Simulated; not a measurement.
# CH6BFGe: harmonic frequencies at the relaxed geometry

Aim: harmonic frequencies at the relaxed geometry, for CH6BFGe, run from a script. SMILES: C[BH][GeH2][F].

Computed with an electronic-structure code through its Python package. Level of theory: Hartree-Fock/def2-SVP.

**1. The system**

Bond lengths: C1–B2 1.525 Å, B2–Ge3 1.987 Å, Ge3–F4 1.800 Å, C1–H5 1.121 Å, C1–H6 1.113 Å, C1–H7 1.123 Å, B2–H8 1.142 Å, Ge3–H9 1.607 Å, Ge3–H10 1.554 Å. Angles (14 of 15 angles, heavy atoms first): C1–B2–Ge3 118.9°, B2–Ge3–F4 112.5°, C1–B2–H8 122.3°, Ge3–B2–H8 118.8°, B2–C1–H5 112.6°, B2–C1–H6 114.6°, B2–C1–H7 111.2°, B2–Ge3–H9 110.4°, B2–Ge3–H10 111.2°, F4–Ge3–H9 108.3°, F4–Ge3–H10 107.4°, H5–C1–H6 106.3°, H5–C1–H7 104.9°, H6–C1–H7 106.6°.

The script reads ch6bfge.xyz:

```xyz
10

C    -1.20470    0.68490   -0.60950
B    -0.56630   -0.51760    0.07720
Ge    1.36090   -0.43880    0.55500
F     2.32980   -1.70770   -0.27540
H    -1.17550    1.60910    0.02390
H    -0.74390    0.95950   -1.58480
H    -2.29550    0.50620   -0.80940
H    -1.15150   -1.47060    0.30630
H     1.55250   -0.61310    2.14140
H     1.97730    0.93690    0.17830
```

**2. The script**

Input file run_freq.py:

```python
'''Harmonic frequencies of CH6BFGe at its relaxed geometry.'''

import itertools

import dft as az
from ase.data import atomic_numbers, covalent_radii
import numpy as np

mol = az.Crystal.molecule_from_extxyz('ch6bfge.xyz')

setup = mol.calculation()
setup = setup.basis(gaussian='def2-SVP')
setup = setup.functional('hf')
symbols = [site.symbol for site in mol.cartesian_sites]
start = np.array([site.position_ang for site in mol.cartesian_sites], dtype=float)
data = setup.relax(force_tolerance=0.003, max_steps=100).run().report
end = np.array(data['positions_ang'])

# pairs closer than 1.2 times the sum of covalent radii, before or after
radius = [covalent_radii[atomic_numbers[s]] for s in symbols]
span = lambda where, i, j: np.linalg.norm(where[i] - where[j])
bonded = [(i, j) for i, j in itertools.combinations(range(len(symbols)), 2) if min(span(start, i, j), span(end, i, j)) < 1.2 * (radius[i] + radius[j])]
print('pair        before    after (A)')
for i, j in bonded:
    print(f'{symbols[i]}{i}-{symbols[j]}{j}'.ljust(10), f'{span(start, i, j):8.4f} {span(end, i, j):8.4f}')

# same settings at the minimum
minimum = az.Crystal.molecule()
for symbol, place in zip(symbols, end):
    minimum = minimum.atom(symbol, place.tolist())
vibrating = (
    minimum.calculation()
    .basis(gaussian='def2-SVP')
    .functional('hf')
    .phonons(temperatures=(100, 500, 100))
)
vib = vibrating.run().report['vibrations']
sums = vib['harmonic_sums']
modes = [m['omega_inv_cm'] for m in sums['modes_at_gamma'] if m['rigid_motion'] == 'no']
print('frequencies (1/cm):', ' '.join(f'{w:.0f}' for w in modes))
print('imaginary modes:', sum(w < 0 for w in modes), ' zero-point energy:', round(sums['zero_point_energy_ev'], 4), 'eV')
print('T (K)   F_vib (eV)   S_vib (meV/K)   C_vib (meV/K)')
for row in zip(sums['temperatures_k'], sums['vibrational_free_energy_ev'], vib['entropy_ev_per_k'], vib['heat_capacity_ev_per_k']):
    print(f'{row[0]:6.1f} {row[1]:11.4f} {1000 * row[2]:13.4f} {1000 * row[3]:15.4f}')

# all hydrogen replaced by deuterium
heavier = vibrating.phonons(masses={'H': 2.014102}).run().report['vibrations']['harmonic_sums']
print('deuterated (1/cm):', ' '.join(f'{m["omega_inv_cm"]:.0f}' for m in heavier['modes_at_gamma'] if m['rigid_motion'] == 'no'))
print('zero-point energy falls by', round(sums['zero_point_energy_ev'] - heavier['zero_point_energy_ev'], 4), 'eV')
```

**3. The calls as engine input**

The engine receives this input (first run):

```yaml
crystal:
  periodic: [false, false, false]
  atoms:
    - { symbol: C, position_ang: [-1.2047, 0.6849, -0.6095] }
    - { symbol: B, position_ang: [-0.5663, -0.5176, 0.0772] }
    - { symbol: Ge, position_ang: [1.3609, -0.4388, 0.555] }
    - { symbol: F, position_ang: [2.3298, -1.7077, -0.2754] }
    - { symbol: H, position_ang: [-1.1755, 1.6091, 0.0239] }
    - { symbol: H, position_ang: [-0.7439, 0.9595, -1.5848] }
    - { symbol: H, position_ang: [-2.2955, 0.5062, -0.8094] }
    - { symbol: H, position_ang: [-1.1515, -1.4706, 0.3063] }
    - { symbol: H, position_ang: [1.5525, -0.6131, 2.1414] }
    - { symbol: H, position_ang: [1.9773, 0.9369, 0.1783] }
basis:
  gaussian:
    orbitals: def2-SVP
hamiltonian:
  xc: hf
relax:
  f_tol: 0.003
  max_steps: 100
```

**4. Launch**

Run with:

```bash
> python run_freq.py
```

Standard output:

```text
pair        before    after (A)
C0-B1        1.5248   1.5739
C0-H4        1.1208   1.0907
C0-H5        1.1131   1.0992
C0-H6        1.1233   1.0934
B1-Ge2       1.9871   2.0912
B1-H7        1.1416   1.2004
Ge2-F3       1.7996   1.7411
Ge2-H8       1.6074   1.5357
Ge2-H9       1.5538   1.5355
frequencies (1/cm): 41 71 127 278 390 544 653 727 732 836 886 914 946 1074 1203 1434 1541 1570 2232 2247 2719 3140 3219 3262
imaginary modes: 0  zero-point energy: 1.9084 eV
T (K)   F_vib (eV)   S_vib (meV/K)   C_vib (meV/K)
 100.0      1.8959        0.2762          0.2682
 200.0      1.8560        0.5171          0.4568
 300.0      1.7929        0.7437          0.6748
 400.0      1.7074        0.9655          0.8709
 500.0      1.6001        1.1778          1.0326
deuterated (1/cm): 36 51 118 257 287 475 500 534 606 656 675 729 779 896 1001 1096 1126 1231 1592 1596 2010 2265 2373 2419
zero-point energy falls by 0.4634 eV
```

It took 5.4 min on 1 thread of Arm Neoverse V2, shared host; peak memory 0.29 GiB.

**5. What changed from run to run**

The engine's inputs for the other runs:

Run 2, against run 1:

```diff
@@ -4,10 +4,10 @@
-    - { symbol: C, position_ang: [-1.2047, 0.6849, -0.6095] }
-    - { symbol: B, position_ang: [-0.5663, -0.5176, 0.0772] }
-    - { symbol: Ge, position_ang: [1.3609, -0.4388, 0.555] }
-    - { symbol: F, position_ang: [2.3298, -1.7077, -0.2754] }
-    - { symbol: H, position_ang: [-1.1755, 1.6091, 0.0239] }
-    - { symbol: H, position_ang: [-0.7439, 0.9595, -1.5848] }
-    - { symbol: H, position_ang: [-2.2955, 0.5062, -0.8094] }
-    - { symbol: H, position_ang: [-1.1515, -1.4706, 0.3063] }
-    - { symbol: H, position_ang: [1.5525, -0.6131, 2.1414] }
-    - { symbol: H, position_ang: [1.9773, 0.9369, 0.1783] }
+    - { symbol: C, position_ang: [-1.354726052381335, 0.7618291391189882, -0.4627122729807289] }
+    - { symbol: B, position_ang: [-0.4343567820062633, -0.5036132537774974, -0.2930740037060868] }
+    - { symbol: Ge, position_ang: [1.448510220190107, -0.4185125908975516, 0.6127770972566744] }
+    - { symbol: F, position_ang: [2.2186755073309126, -1.9754950463955954, 0.49357861723808727] }
+    - { symbol: H, position_ang: [-1.056737978136676, 1.6517746030726237, 0.09297906305513624] }
+    - { symbol: H, position_ang: [-1.3331951017360486, 1.0151420193556333, -1.5321093050920864] }
+    - { symbol: H, position_ang: [-2.3988800331266855, 0.5298797972914079, -0.2357813790140957] }
+    - { symbol: H, position_ang: [-0.8127193759661622, -1.5567935048509922, -0.7273074293134025] }
+    - { symbol: H, position_ang: [1.3868837182132272, -0.1159656506522253, 2.117130630439641] }
+    - { symbol: H, position_ang: [2.4196458776189225, 0.5605544877352094, -0.06248101788313731] }
@@ -19,3 +19,5 @@
-relax:
-  f_tol: 0.003
-  max_steps: 100
+phonons:
+  temperatures:
+    t_min: 100.0
+    t_max: 500.0
+    t_step: 100.0
```

Run 3, against run 1:

```diff
@@ -4,10 +4,10 @@
-    - { symbol: C, position_ang: [-1.2047, 0.6849, -0.6095] }
-    - { symbol: B, position_ang: [-0.5663, -0.5176, 0.0772] }
-    - { symbol: Ge, position_ang: [1.3609, -0.4388, 0.555] }
-    - { symbol: F, position_ang: [2.3298, -1.7077, -0.2754] }
-    - { symbol: H, position_ang: [-1.1755, 1.6091, 0.0239] }
-    - { symbol: H, position_ang: [-0.7439, 0.9595, -1.5848] }
-    - { symbol: H, position_ang: [-2.2955, 0.5062, -0.8094] }
-    - { symbol: H, position_ang: [-1.1515, -1.4706, 0.3063] }
-    - { symbol: H, position_ang: [1.5525, -0.6131, 2.1414] }
-    - { symbol: H, position_ang: [1.9773, 0.9369, 0.1783] }
+    - { symbol: C, position_ang: [-1.354726052381335, 0.7618291391189882, -0.4627122729807289] }
+    - { symbol: B, position_ang: [-0.4343567820062633, -0.5036132537774974, -0.2930740037060868] }
+    - { symbol: Ge, position_ang: [1.448510220190107, -0.4185125908975516, 0.6127770972566744] }
+    - { symbol: F, position_ang: [2.2186755073309126, -1.9754950463955954, 0.49357861723808727] }
+    - { symbol: H, position_ang: [-1.056737978136676, 1.6517746030726237, 0.09297906305513624] }
+    - { symbol: H, position_ang: [-1.3331951017360486, 1.0151420193556333, -1.5321093050920864] }
+    - { symbol: H, position_ang: [-2.3988800331266855, 0.5298797972914079, -0.2357813790140957] }
+    - { symbol: H, position_ang: [-0.8127193759661622, -1.5567935048509922, -0.7273074293134025] }
+    - { symbol: H, position_ang: [1.3868837182132272, -0.1159656506522253, 2.117130630439641] }
+    - { symbol: H, position_ang: [2.4196458776189225, 0.5605544877352094, -0.06248101788313731] }
@@ -19,3 +19,7 @@
-relax:
-  f_tol: 0.003
-  max_steps: 100
+phonons:
+  temperatures:
+    t_min: 100.0
+    t_max: 500.0
+    t_step: 100.0
+  masses:
+    - { species: H, mass: 2.014102 }
```

Lines on the test bed's own set-up are left out of the output.

**6. What each run gave**

From the records of these 3 runs:

```csv
run,kind of run,energy from run 2 (eV),SCF cycles in all,CPU time (s)
1,relaxation,0.0000,200,82
2,phonons,0.0000,371,120
3,phonons,0.0000,371,120
```

**7. Path of the relaxation of run 1**

The steps of the relaxation:

```
step  E - E(step 1) (eV)  largest force component (eV/Å)
   1              0.0000                          2.5378
   2             -0.3163                          1.1288
   3             -0.3966                          0.4157
   4             -0.4112                          0.1668
   5             -0.4141                          0.0706
   6             -0.4167                          0.0657
   7             -0.4177                          0.2722
   8             -0.4224                          0.1010
   9             -0.4262                          0.2264
  10             -0.4275                          0.3786
  11             -0.4319                          0.1176
  12             -0.4416                          0.2028
  13             -0.4460                          0.0641
  14             -0.4393                          0.3961
  15             -0.4506                          0.0620
  16             -0.4535                          0.1871
  17             -0.4552                          0.1642
  18             -0.4556                          0.1519
  19             -0.4571                          0.0833
  20             -0.4571                          0.0837
  21             -0.4580                          0.0570
  22             -0.4584                          0.0148
  23             -0.4585                          0.0425
  24             -0.4586                          0.0204
  25             -0.4587                          0.0044
  26             -0.4587                          0.0073
  27             -0.4587                          0.0028
```

Step 1 is the start. Step 14 was tried and not accepted.

Before: Bond lengths: C1–B2 1.525 Å, B2–Ge3 1.987 Å, Ge3–F4 1.800 Å, C1–H5 1.121 Å, C1–H6 1.113 Å, C1–H7 1.123 Å, B2–H8 1.142 Å, Ge3–H9 1.607 Å, Ge3–H10 1.554 Å. Angles (14 of 15 angles, heavy atoms first): C1–B2–Ge3 118.9°, B2–Ge3–F4 112.5°, C1–B2–H8 122.3°, Ge3–B2–H8 118.8°, B2–C1–H5 112.6°, B2–C1–H6 114.6°, B2–C1–H7 111.2°, B2–Ge3–H9 110.4°, B2–Ge3–H10 111.2°, F4–Ge3–H9 108.3°, F4–Ge3–H10 107.4°, H5–C1–H6 106.3°, H5–C1–H7 104.9°, H6–C1–H7 106.6°.

After: Bond lengths: C1–B2 1.574 Å, B2–Ge3 2.091 Å, Ge3–F4 1.741 Å, C1–H5 1.091 Å, C1–H6 1.099 Å, C1–H7 1.093 Å, B2–H8 1.200 Å, Ge3–H9 1.536 Å, Ge3–H10 1.535 Å. Angles (14 of 15 angles, heavy atoms first): C1–B2–Ge3 122.7°, B2–Ge3–F4 109.4°, C1–B2–H8 118.8°, Ge3–B2–H8 118.4°, B2–C1–H5 116.2°, B2–C1–H6 106.2°, B2–C1–H7 111.4°, B2–Ge3–H9 113.3°, B2–Ge3–H10 113.9°, F4–Ge3–H9 105.1°, F4–Ge3–H10 105.1°, H5–C1–H6 107.6°, H5–C1–H7 109.2°, H6–C1–H7 105.6°.

**8. Harmonic frequencies**

Frequencies (cm⁻¹; negative: imaginary): 41, 71, 127, 278, 390, 544, 653, 727, 732, 836, 886, 914, 946, 1074, 1203, 1434, 1541, 1570, 2232, 2247, 2719, 3140, 3219, 3262.

**9. What came out**

| quantity | value |
| --- | --- |
| runs compared | 3 |
| highest frequency | 3262 cm⁻¹ |
| imaginary modes | 0 |
| zero-point energy | 1.908 eV |

What this shows: Run 1: The relaxation took 25 moves; the largest shift is 1.091 Å, of atom 8 (H). So large a move can change the bonding: the results belong to the relaxed structure. All frequencies are real, so the geometry is a minimum. The values are harmonic; measured fundamentals also hold anharmonic shifts, mostly downward for stretches. The frequencies are harmonic and unscaled, in a modest basis. The result belongs to the one conformer reached from this start, and soft torsions count as harmonic oscillators.
